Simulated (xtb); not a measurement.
# Si3PH9 (SMILES [SiH3][SiH2]P[SiH3]): GFN1-xTB

Aim: the electronic atomisation energy of Si3PH9 at GFN1-xTB, from 4 runs. 

Program for the calculation: xtb 6.7.1.

8 further runs of the same task are left out: 8 set aside as unsound or not needed.

### Step 1. The system as given

The species is Si3PH9 (13 atoms), meant as a singlet with charge 0. As SMILES, `[SiH3][SiH2]P[SiH3]`. The coordinates come from a GFN2-xTB relaxation. This is one conformer, not always the lowest.

Bond lengths: Si1–Si2 2.316 Å, Si2–P3 2.240 Å, P3–Si4 2.224 Å, Si1–H5 1.467 Å, Si1–H6 1.464 Å, Si1–H7 1.464 Å, Si2–H8 1.469 Å, Si2–H9 1.474 Å, P3–H10 1.375 Å, Si4–H11 1.466 Å, Si4–H12 1.461 Å, Si4–H13 1.462 Å. Some angles: Si1–Si2–P3 109.7°, Si2–P3–Si4 102.3°, Si1–Si2–H8 114.5°, Si1–Si2–H9 113.6°, P3–Si2–H8 103.7°, P3–Si2–H9 109.8°, Si2–Si1–H5 113.1°, Si2–Si1–H6 110.2°, Si2–Si1–H7 113.3°, Si2–P3–H10 95.6°.

### Step 2. Energy and forces at GFN1-xTB

.CHRG

```
0
```

.UHF

```
0
```

input.xyz

```xyz
13
H9PSi3
Si    -1.53565000     0.46640000     1.61156000
Si     0.39287000    -0.72228000     1.13035000
P      1.67811000     0.45843000    -0.27411000
Si     0.55840000     0.30142000    -2.18912000
H     -2.33719000     0.77095000     0.42145000
H     -2.39719000    -0.30946000     2.50505000
H     -1.27600000     1.74380000     2.27891000
H      1.26738000    -0.95987000     2.28709000
H      0.13691000    -2.06000000     0.56753000
H      2.55360000    -0.56591000    -0.55001000
H      0.15356000    -1.07106000    -2.50636000
H      1.43695000     0.80918000    -3.24022000
H     -0.63176000     1.13840000    -2.04213000
```

Command:

```bash
$ xtb input.xyz --gfn 1 --grad --parallel 1 | tee xtb.out
```

Standard output:

```text
* xtb version 6.7.1
[...]
          :  # basis functions                  58          :
[...]
          :  # electrons                        26          :
[...]
          :  Hamiltonian                  GFN1-xTB          :
[...]
          :  net charge                          0          :
          :  unpaired electrons                  0          :
[...]
   *** convergence criteria satisfied after 11 iterations ***
[...]
         ::                     SUMMARY                     ::
         :::::::::::::::::::::::::::::::::::::::::::::::::::::
         :: total energy             -13.062558805907 Eh    ::
         :: gradient norm              0.026500335327 Eh/a0 ::
         :: HOMO-LUMO gap              3.948685054253 eV    ::
         ::.................................................::
         :: SCC energy               -13.167099550303 Eh    ::
         :: -> electrostatic           0.010163006689 Eh    ::
         :: repulsion energy           0.110556286436 Eh    ::
         :: dispersion energy         -0.006015542040 Eh    ::
         :: halogen bond corr.         0.000000000000 Eh    ::
         :: add. restraining           0.000000000000 Eh    ::
         :: total charge              -0.000000000000 e     ::
         :::::::::::::::::::::::::::::::::::::::::::::::::::::
[...]
        13        2.0000           -0.4065176             -11.0619 (HOMO)
        14                         -0.2614061              -7.1132 (LUMO)
[...]
          | TOTAL ENERGY              -13.062558805907 Eh   |
          | GRADIENT NORM               0.026500335327 Eh/α |
          | HOMO-LUMO GAP               3.948685054253 eV   |
           -------------------------------------------------
[...]
```

Standard error:

```text
normal termination of xtb
```

It took 0.033 s on 1 thread of Intel Xeon 6975P-C (Granite Rapids), shared host.

### Step 3. The H atom: the energy at GFN1-xTB

coord

```
$coord angs
     0.0000000     0.0000000     0.0000000  H
$end
```

Command:

```bash
$ xtb coord -u 1 --scc --gfn 1 -P 1 > run.log 2> xtb.err
```

Standard output:

```text
* xtb version 6.7.1
[...]
          :  # basis functions                   2          :
[...]
          :  # electrons                         1          :
[...]
          :  Hamiltonian                  GFN1-xTB          :
[...]
          :  net charge                          0          :
          :  unpaired electrons                  1          :
[...]
   *** convergence criteria satisfied after 3 iterations ***
[...]
         ::                     SUMMARY                     ::
         :::::::::::::::::::::::::::::::::::::::::::::::::::::
         :: total energy              -0.401429474462 Eh    ::
         :: gradient norm              0.000000000000 Eh/a0 ::
         :: HOMO-LUMO gap              8.751550000000 eV    ::
         ::.................................................::
         :: SCC energy                -0.401429474462 Eh    ::
         :: -> electrostatic           0.000000000000 Eh    ::
         :: repulsion energy           0.000000000000 Eh    ::
         :: dispersion energy          0.000000000000 Eh    ::
         :: halogen bond corr.         0.000000000000 Eh    ::
         :: add. restraining           0.000000000000 Eh    ::
         :: total charge               0.000000000000 e     ::
         :::::::::::::::::::::::::::::::::::::::::::::::::::::
[...]
         1        1.0000           -0.4014295             -10.9235 (HOMO)
         2                         -0.0798159              -2.1719 (LUMO)
[...]
          | TOTAL ENERGY               -0.401429474462 Eh   |
          | GRADIENT NORM               0.000000000000 Eh/α |
          | HOMO-LUMO GAP               8.751550000000 eV   |
           -------------------------------------------------
[...]
```

Standard error:

```text
normal termination of xtb
```

Run time: 0.021 s. Hardware: 1 thread of Intel Xeon 6975P-C (Granite Rapids), shared host.

### Step 4. The P atom: a single-point energy at GFN1-xTB

input.inp

```
$chrg 0
$spin 3
$end
```

in.coord

```
$coord angs
     0.0000000     0.0000000     0.0000000  P
$end
```

Command:

```bash
$ xtb in.coord --gfn 1 -I input.inp --sp > in.out
```

Standard output:

```text
* xtb version 6.7.1
[...]
          :  # basis functions                  10          :
[...]
          :  # electrons                         5          :
[...]
          :  Hamiltonian                  GFN1-xTB          :
[...]
          :  net charge                          0          :
          :  unpaired electrons                  3          :
[...]
   *** convergence criteria satisfied after 3 iterations ***
[...]
         ::                     SUMMARY                     ::
         :::::::::::::::::::::::::::::::::::::::::::::::::::::
         :: total energy              -2.421433744697 Eh    ::
         :: gradient norm              0.000000000000 Eh/a0 ::
         :: HOMO-LUMO gap              8.712475000000 eV    ::
         ::.................................................::
         :: SCC energy                -2.421433744697 Eh    ::
         :: -> electrostatic           0.000000000000 Eh    ::
         :: repulsion energy           0.000000000000 Eh    ::
         :: dispersion energy          0.000000000000 Eh    ::
         :: halogen bond corr.         0.000000000000 Eh    ::
         :: add. restraining           0.000000000000 Eh    ::
         :: total charge               0.000000000000 e     ::
         :::::::::::::::::::::::::::::::::::::::::::::::::::::
[...]
         4        1.0000           -0.3449462              -9.3865 (HOMO)
         5                         -0.0247686              -0.6740 (LUMO)
[...]
          | TOTAL ENERGY               -2.421433744697 Eh   |
          | GRADIENT NORM               0.000000000000 Eh/α |
          | HOMO-LUMO GAP               8.712475000000 eV   |
           -------------------------------------------------
[...]
```

Standard error:

```text
normal termination of xtb
```

Wall time 0.021 s (1 thread of Intel Xeon 6975P-C (Granite Rapids), shared host).

### Step 5. The Si atom: a single-point energy at GFN1-xTB

coord

```
$coord
      0.000000000000      0.000000000000      0.000000000000  si
$end
```

Run the same way, it converges to -1.62345 Eh (log not shown).

### Step 6. Summary of results

At GFN1-xTB:

| quantity | value |
| --- | --- |
| molecule: total energy | -13.06256 Eh |
| molecule: dipole moment | 1.02 D |
| molecule: HOMO energy | -11.06 eV |
| molecule: LUMO energy | -7.11 eV |
| molecule: HOMO–LUMO gap | 3.95 eV |
| molecule: dispersion energy | -15.79 kJ/mol |
| molecule: largest force on an atom | 0.599 eV/Å |
| H atom: total energy | -0.40143 Eh |
| H atom: dipole moment | 0.00 D |
| H atom: HOMO energy (partly filled) | -10.92 eV |
| P atom: total energy | -2.42143 Eh |
| P atom: dipole moment | 0.00 D |
| P atom: HOMO energy (partly filled) | -9.39 eV |
| P atom: LUMO energy | -0.67 eV |
| Si atom: total energy | -1.62345 Eh |
| Si atom: dipole moment | 0.00 D |
| Si atom: HOMO energy (partly filled) | -7.56 eV |
| Si atom: LUMO energy | -7.56 eV |
| electronic atomisation energy | 58.720 eV |

**Reading.** The method runs without spin polarisation, so open shells lack the exchange term that lowers high spin: such energies come out too high. The largest force (molecule) is 0.60 eV/Å: the shape isn't a stationary point for this species at this level. Taking the molecule apart into free atoms costs 58.72 eV (5666 kJ/mol), before zero-point energy and without spin-orbit coupling. Tight-binding and semi-empirical models aren't fitted to free atoms, so this value can be far from the true one.
